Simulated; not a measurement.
# ThIrSi (ThSiIr-type): exact exchange against the cheap answer

How far do hybrid functionals move ThIrSi (ThSiIr-type) from its cheap description, and at what price?

Program: an electronic-structure code. Level of theory: DFT at several levels, plane waves, PAW. These are calculated values, not measurements.

8 further runs of the same task are left out: 2 for a known fault of the program, 6 set aside as unsound or not needed.

## (1) The starting structure

It takes space group I4_1md (No. 109, tetragonal). The conventional cell has a = 4.190 Å, b = 4.190 Å, c = 14.399 Å, α = 90.00°, β = 90.00°, γ = 90.00°. Ir (site symmetry 2mm) has 3 Si at 2.40 to 2.43 Å as nearest neighbours. Around Si (site symmetry 2mm) lie 3 Ir at 2.40 to 2.43 Å and 6 Th at 3.17 to 3.25 Å. Th (site symmetry 2mm) has 6 Ir at 3.10 to 3.24 Å and 6 Si at 3.17 to 3.25 Å as nearest neighbours.

Coordinates:

```
Ir Si Th
1.0
    -2.09478    2.09478    7.19952
     2.09478   -2.09478    7.19952
     2.09478    2.09478   -7.19952
Ir Si Th
2 2 2
Direct
  0.66878 0.66878 0.00000
  0.41878 0.91878 0.50000
  0.50031 0.50031 0.00000
  0.25031 0.75031 0.50000
  0.07791 0.07791 0.00000
  0.82791 0.32791 0.50000
```

This cell comes from an earlier session at PBE: 21.062 Å³/atom at 0.00 GPa, on a 8×8×8 mesh, no gap.

All runs below keep this geometry.

Levels to run, all on a 6×6×6 mesh: PBE; HSE06 form (screening 0.1 Å⁻¹); HSE06 form (fraction 0.15, screening 0.5 Å⁻¹). Hardware: 8 threads of Arm Neoverse V1, shared host.

## (2) PBE

Input file input.yaml:

```yaml
crystal:
  lattice:
    - [-2.0947849056, 2.0947849056, 7.1995234566]
    - [2.0947849056, -2.0947849056, 7.1995234566]
    - [2.0947849056, 2.0947849056, -7.1995234566]
  atoms:
    - { symbol: Ir, position: [0.6687813454, 0.6687813454, 0.0] }
    - { symbol: Ir, position: [0.4187813454, 0.9187813454, 0.5] }
    - { symbol: Si, position: [0.5003065069, 0.5003065069, 0.0] }
    - { symbol: Si, position: [0.2503065069, 0.7503065069, 0.5] }
    - { symbol: Th, position: [0.0779121478, 0.0779121478, 0.0] }
    - { symbol: Th, position: [0.8279121478, 0.3279121478, 0.5] }
basis:
  ecutwfc: 420
  ecutrho_ratio: 4
kpoints:
  mp_grid: { grid: [6, 6, 6] }
hamiltonian:
  xc: pbe
scf:
  occupations: { method: gaussian, width: 0.05 }
output:
  forces: true
  stress: true
  eigenvalues: true
  populations: true
  hubbard: { sites: [{ species: Th, l: f }] }
  write_density: true
  write_potential: true
  elf: true
  volumetric_format: npy
```

Launch:

```
$ dft run input.yaml --threads 8 --pin off --max-ram 12288MiB --backend cpu --events-out ev --progress --plain --runs-dir out
```

What it wrote:

```text
Warning: RAYON_NUM_THREADS=8 ignored (pool sized by the plan → 8); use --threads N
basis.fft_grid_basis auto: the FFT boxes are laid along the combinations [[1, -1, 0], [0, 1, 0], [1, 0, 1]] of the cell's own vectors, 5.925, 7.785 and 4.190 Å long. The dense box has 40×54×30 points. Along the cell's own vectors, as sized, it would have 54×54×54, 2.43 times as many. Of the 8 symmetry operations that the crystal satisfies within crystal.symmetry.tolerance (time reversal apart; of a slab, those that keep its plane) the dense box along the cell's own vectors carries 8, and the one as laid loses 7 of those. basis.fft_grid_basis: typed keeps the cell's own vectors: state it where this run's energies or levels are differenced outside the engine with another run's, or held beside a run that keeps those vectors. Those combinations have planes normal to reciprocal vector 3, as the cell's own vectors have. Each planar average written beside output.write_density, output.write_potential has a row for each plane of the box: 30. The volumetric files lie along those combinations, not along the cell's own vectors: a cube or XSF file states them, and fields.json those of NumPy files.
Th: projections on atomic orbitals take those of the free atom [Xe 4f14 5d10] 5f0 6s2 6p6 6d2 7s2, of charge +0.00 (hamiltonian.pseudopotentials.projection_atoms); the dataset's partial waves leave at most 9.8e-5 of an orbital's norm unspanned inside its sphere
Engine: dft, aarch64-unknown-linux-gnu
Pseudopotentials: kind: paw
Pseudopotential: Ir, paw, valence charge 17, recommended cutoff 420 eV (normal), Ir.paw
Pseudopotential: Si, paw, valence charge 4, recommended cutoff 420 eV (normal), Si.paw
Pseudopotential: Th, paw, valence charge 12, recommended cutoff 420 eV (normal), Th.paw
Functional definition: PBE
  parameter kappa = 0.804
  parameter beta = 0.06672455060314922
  exchange = pbe_x(kappa = kappa, mu = beta*pi^2/3)
  correlation = pbe_c(beta = beta)
Crystal: 6 atoms, lattice volume = 126.370 Å³
Basis set: ecut = 420 eV, 2437 PW (Γ), FFT grids on a1−a2, a2, a1+a3, exchange–correlation on 80×108×60 points (8 copies of the dense FFT grid, shifted against one another)
Bands: 40, of which v1, the nominal top of the filled ones, is band 33 counted from 1 (32 counted from 0)
Symmetry: 8 space group operations
Space group: I41md (ITA 109), of the structure as read, at distance tolerance 5.0e-5 Å
k-points: 30 of 216 (time reversal used)
Non-local potential: Ir, projectors of the file, l = 0: 3, l = 1: 2, l = 2: 2, l = 3: 1
Non-local potential: Si, projectors of the file, l = 0: 2, l = 1: 2, l = 2: 2
Non-local potential: Th, projectors of the file, l = 0: 3, l = 1: 2, l = 2: 2, l = 3: 3
PAW form: soft (Blöchl's): semilocal exchange-correlation on the pseudo side does not see the compensation charge
PAW one-centre angular grid: Ir, 590 points (default); XC on 64 Gauss nodes
PAW one-centre angular grid: Si, 110 points (default); XC on 64 Gauss nodes
PAW one-centre angular grid: Th, 590 points (default); XC on 64 Gauss nodes
Initial density: superposition of atomic densities (neutral atoms: chi_scale 0, normalization atom), corrected by the library's trained network
Initial wavefunctions: pseudopotential atomic-orbital guess
Functional: x = pbe(κ = 0.804, μ = 0.2195149727645171), c = pbe(β = 0.06672455060314922)
SCF iter   1: F=—  HF=-51615.681281 eV  |F-HF|=—  |Δ(HF+E_count)|=         —  Δρ=5.61e-3  dr2=3.28e-2  ethr=1.77e-3  ⟨swp⟩=6.1  Hψ=4889  notcnv=0
preconditioner: auto → Kerker (q_TF=auto, 2.448 Å⁻¹)  [metal: Δε(μ)=0.015 eV  Ē_g=8.494 eV  σ=0.050 eV  W_gap=0.17  n_scr=32 (ndim 8)  ℏωp=22.4 eV  f_vac=0.000  D(μ)=3.06/eV (n_scr^D=20)]
SCF iter   2: F=—  HF=-51615.681062 eV  |F-HF|=—  |Δ(HF+E_count)|=   2.19e-4  Δρ=3.07e-3  dr2=1.03e-2  ethr=4.97e-5  ⟨swp⟩=2.4  Hψ=1960  notcnv=0  defer=47
SCF iter   3: F=—  HF=-51615.680758 eV  |F-HF|=—  |Δ(HF+E_count)|=   3.04e-4  Δρ=1.43e-3  dr2=3.09e-3  ethr=1.56e-5  ⟨swp⟩=2.1  Hψ=1645  notcnv=0  defer=47
SCF iter   4: F=—  HF=-51615.680423 eV  |F-HF|=—  |Δ(HF+E_count)|=   3.35e-4  Δρ=2.71e-4  dr2=1.51e-4  ethr=4.68e-6  ⟨swp⟩=2.0  Hψ=1512  notcnv=0  defer=47
SCF iter   5: F=—  HF=-51615.680402 eV  |F-HF|=—  |Δ(HF+E_count)|=   2.08e-5  Δρ=7.34e-5  dr2=6.54e-6  ethr=2.29e-7  ⟨swp⟩=2.2  Hψ=1571  notcnv=0  defer=47
SCF iter   6: F=—  HF=-51615.680402 eV  |F-HF|=—  |Δ(HF+E_count)|=   6.58e-8  Δρ=1.72e-5  dr2=4.71e-7  ethr=9.91e-9  ⟨swp⟩=2.2  Hψ=1884  notcnv=0  defer=51
SCF iter   7: F=-51615.680402 eV  HF=-51615.680402 eV  |F-HF|=2.03e-9  |Δ(HF+E_count)|=   4.28e-8  Δρ=3.18e-6  dr2=1.48e-8  ethr=1.52e-10  ⟨swp⟩=18.0  Hψ=9294  notcnv=0
SCF 1 converged in 7 iterations: F = -51615.680402 eV  dr2 = 1.48e-8
SCF converged after 7 iterations
Free energy (F): -51615.680402 eV
Harris-Foulkes:  -51615.680402 eV  (|F-HF|=2.03e-9)
Internal energy: -51615.676271 eV  (E = F + TS)
E sigma→0 (E₀):  -51615.678337 eV
Entropy (-TS):   -0.004132 eV (-0.689 meV/atom)
Fermi energy:    15.736132 eV
--- Per-component energies (eV) ---
  E_band       = -395.433274
  E_kinetic    = 1781.814555
  E_local      = -4552.981694  (includes V_loc(G=0)·N_el)
  E_nonlocal   = 514.770418
  E_hartree    = 1738.003396
  E_xc         = -1426.728374
  E_vxc        = -1052.172745  (∫ρ·V_xc dr)
  E_paw        = -43570.054305  (= ΣΔE_a)
  E_vpaw       = -562.866956  (= ΣTr[D̂ρ^β])
  E_aug_tail   = 0.000129  (compensation charges beyond the density's cutoff)
  E_ewald      = -6100.500395
  E_smearing   = -0.004132  (= −TS)
  E_closure    = 0.000000  (closes the sum)
  Σ components = -51615.680402   (vs F -51615.680402, Δ=0.00e0)
--- Forces (eV/Å), atoms counted from 1 ---
  atom   1  Ir     0.00000000     0.00000000     0.03008556
  atom   2  Ir     0.00000000     0.00000000     0.03008556
  atom   3  Si    -0.00000000     0.00000000     0.02854876
  atom   4  Si     0.00000000    -0.00000000     0.02854876
  atom   5  Th     0.00000000    -0.00000000    -0.05863616
  atom   6  Th     0.00000000     0.00000000    -0.05863616
  max |Σ_I F_I| component: 3.67e-6 eV/Å
--- Stress (GPa, compression-positive) ---
        0.042804       0.000000       0.000000
        0.000000       0.042804       0.000000
        0.000000       0.000000       0.094082
  P = ⅓ Tr σ = 0.0599 GPa (0.599 kbar)
--- Band table (eV; the first three rows and the last of 30) ---
  k-point 0: bands = ["-76.0043", "-76.0042", "-32.9794", "-32.9769", "-32.9769", "-32.9745", "-32.8309", "-32.8309", "-23.6516", "-23.6261", "-2.0440", "-1.5060", "-1.5060", "-1.4686", "-1.4686", "-1.4260", "5.8128", "7.8045", "10.2346", "10.9473", "11.7777", "11.7777", "11.9248", "12.2969", "12.7938", "12.7938", "12.8000", "13.1551", "13.4245", "15.1096", "15.1096", "15.5527", "16.0968", "16.0968", "16.1380", "16.1640", "17.6139", "17.6139", "17.9906", "18.0439"]
  k-point 1: bands = ["-76.0043", "-76.0042", "-32.9789", "-32.9776", "-32.9775", "-32.9746", "-32.8315", "-32.8313", "-23.6436", "-23.6231", "-1.9655", "-1.6293", "-1.6028", "-1.5986", "-1.5530", "-1.4211", "6.4580", "7.8327", "10.6156", "11.1606", "11.3504", "11.6869", "11.9986", "12.2445", "12.7212", "12.7662", "12.9760", "13.0879", "13.5652", "14.3109", "14.8069", "15.5204", "15.7315", "16.1686", "16.5028", "16.7064", "17.4982", "17.6278", "17.8692", "18.0365"]
  k-point 2: bands = ["-76.0042", "-76.0042", "-32.9793", "-32.9790", "-32.9771", "-32.9751", "-32.8326", "-32.8323", "-23.6281", "-23.6180", "-1.8576", "-1.8110", "-1.7791", "-1.7404", "-1.6635", "-1.4719", "7.2803", "7.7577", "10.5152", "11.1715", "11.6936", "11.7963", "12.1559", "12.4412", "12.7407", "13.1172", "13.2561", "13.5906", "13.9982", "14.0211", "14.2003", "14.8197", "15.3253", "15.3894", "16.2458", "16.7023", "17.7003", "17.7895", "17.8247", "17.9347"]
  k-point 29: bands = ["-76.0043", "-76.0043", "-32.9769", "-32.9769", "-32.9769", "-32.9769", "-32.8308", "-32.8308", "-23.6389", "-23.6389", "-1.7541", "-1.7541", "-1.5284", "-1.5284", "-1.4456", "-1.4456", "6.6957", "6.6957", "10.6218", "10.6218", "11.6317", "11.6317", "12.2977", "12.2977", "12.9682", "12.9682", "13.0203", "13.0203", "14.0999", "14.0999", "15.0751", "15.0751", "16.0818", "16.0818", "16.4431", "16.4431", "17.7248", "17.7248", "18.0090", "18.0090"]
--- Löwdin populations: 6 sites ---
  site symbol       q [e]
     0     Ir     16.7039
     1     Ir     16.7039
     2     Si      4.2313
     3     Si      4.2313
     4     Th     11.8577
     5     Th     11.8577
  spilling = 0.006277 (of n_electrons = 66.000000)
--- Occupation matrices: 2 shells (Löwdin-built; ε = 2.00e-2, provisional) ---
  Th4 f_5F: site group C2v (mm2)
  Th4 f_5F -      Tr n = 0.2975  λ = 0.035 0.035 0.037 0.038 0.046 0.049 0.058  [7× z3 0.14 A1(0.29)]
  Th5 f_5F: site group C2v (mm2)
  Th5 f_5F -      Tr n = 0.2975  λ = 0.035 0.035 0.037 0.038 0.046 0.049 0.058  [7× z3 0.14 A1(0.29)]
  Tr n, λ and their labels are of the run-group-symmetrised matrices; stabiliser: 16 of 16 elements of G0×{1,Θ} (closed), max defect 1.8e-16 at τ = 4.2e-3
```

Wall time 4 s (8 threads of Arm Neoverse V1, shared host); peak memory 0.61 GiB.

This gives: volume 21.062 Å³/atom, pressure 0.06 GPa, a metal on this mesh.

Axes a, b and c in the maps are those of this run's conventional cell (a, b, c = 4.190, 4.190, 14.399 Å).

Density in a lattice plane of the grid's cell (edges 4.19 and 14.40 Å, at 0.000 of the third edge), which holds Ir and Si and Th.

Values in e/Å³, 12 rows by 6 columns:
```
0.09 0.10 0.17 0.31 0.17 0.10
0.08 0.20 1.54 0.57 1.54 0.20
0.45 0.32 0.34 0.55 0.34 0.32
8.95 3.40 0.23 0.09 0.23 3.40
0.58 0.34 0.13 0.08 0.13 0.34
0.05 0.42 0.38 0.45 0.38 0.42
0.25 0.35 3.42 9.03 3.41 0.35
0.09 0.15 0.35 0.58 0.36 0.15
0.09 0.17 0.34 0.05 0.34 0.17
0.31 0.20 0.20 0.25 0.20 0.20
0.56 1.52 0.21 0.09 0.21 1.52
0.55 0.26 0.10 0.09 0.10 0.26
```
Columns run along the first of these edges and rows up along the second, over one cell in 6 and 12 even steps from the bottom left corner. Atoms in the plane (fractional): Ir at (0.00, 0.67), Ir at (0.50, 0.42), Si at (0.00, 0.50), Si at (0.50, 0.25), Th at (0.00, 0.08), Th at (0.50, 0.83).

ELF in the same plane.

Ten even steps from ' ' (0.08) to '@' (0.84):
```
            
..  --%%--  
    @@  @@  
::..@@..@@..
----::**::--
##++--  --++
++**--..--**
----::  ::--
##**--::--**
****++--++**
++##==##==##
====++++++==
  ==------==
  ++%%##%%++
::**++++++**
  --##++##--
%%--..==..--
  @@      @@
::@@..  ..@@
**::  ::  ::
```
Columns run along the first of these edges and rows up along the second, over one cell in 6 and 20 even steps from the bottom left corner. Atoms in the plane (fractional): Ir at (0.00, 0.67), Ir at (0.50, 0.42), Si at (0.00, 0.50), Si at (0.50, 0.25), Th at (0.00, 0.08), Th at (0.50, 0.83).

Both are smooth fields of the valence electrons: close to the nuclei they are not physical.

Maxima of ELF outside the ion cores: 0.75 beside Si, off the lines to its neighbours, 1.0 Å from Si; 0.74 on the Si–Ir line, 0.9 Å from Si.

(Part 1 of 3 ends here.)
